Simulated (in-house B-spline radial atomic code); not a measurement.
**Np¹²⁺: excited configurations**

How much energy does it take to promote electrons of Np¹²⁺ to other shells? Each configuration is solved by itself and compared with the reference.

The numbers are computed with in-house B-spline radial atomic code version 1 (non-relativistic Hartree-Fock, average of configuration, point nucleus, basis-set limit), except any that are marked as measured or tabulated.

## 1. The atom as given

```
element       : neptunium (Z = 93)
charge        : +12
electrons     : 81
configuration : [Xe] 4f14 5d10 6s2 6p1
Hamiltonian   : non-relativistic
nucleus       : point
```

Outer shells as boxes (Hund's rule):

[Xe] 4f14 5d10 6s2 6p1
```
[Xe] core
4f [↑↓][↑↓][↑↓][↑↓][↑↓][↑↓][↑↓]
5d [↑↓][↑↓][↑↓][↑↓][↑↓]
6s [↑↓]
6p [↑ ][  ][  ]
```

The boxes draw the filling by Hund's rule, which heavy ions in jj coupling don't follow; these runs average over all states of the configuration.

Settings of the run:

```ini
Z = 93
electrons = 81.0
configuration = [Xe] 4f14 5d10 6s2 6p1
hamiltonian = nr
method = hf
spin_polarised = False
```

From the earlier run of the reference: total energy -26296.002767 hartree. Levels, eight at most:

```csv
orbital,occupation,energy (eV),<r> (bohr)
4p,6,-1277.71,0.3580
4d,10,-1020.93,0.3538
4f,14,-663.83,0.3403
5s,2,-468.43,0.7324
5p,6,-410.42,0.7613
5d,10,-306.88,0.8281
6s,2,-196.41,1.423
6p,1,-178.57,1.502
```

## 2. Configuration [Kr] 4d9 4f14 5s2 5p6 5d10 5g1 6s2 7f1

Settings of the run:

```ini
Z = 93
electrons = 81.0
configuration = [Kr] 4d9 4f14 5s2 5p6 5d10 5g1 6s2 7f1
hamiltonian = nr
method = hf
spin_polarised = False
```

Q: How far above the reference does each configuration lie (order and size, in eV)?

As calculated:

| net move | configuration | energy above the reference (eV) | largest <r> (bohr) |
| --- | --- | --- | --- |
| 4d, 6p → 5g, 7f | [Kr] 4d9 4f14 5s2 5p6 5d10 5g1 6s2 7f1 | 1018.76 | 3.29 |

What this shows: The promotion costs 1018.76 eV. 1 of them lies more than 2 % above the ionisation threshold that Koopmans' theorem gives (178.57 eV), where such states can decay by emitting an electron. These are averages over configurations, without correlation, not spectroscopic levels.

Cost: of two timed runs behind this, the shorter needed 0.17 s of wall time and the longer 0.21 s, on one thread (processor not recorded).
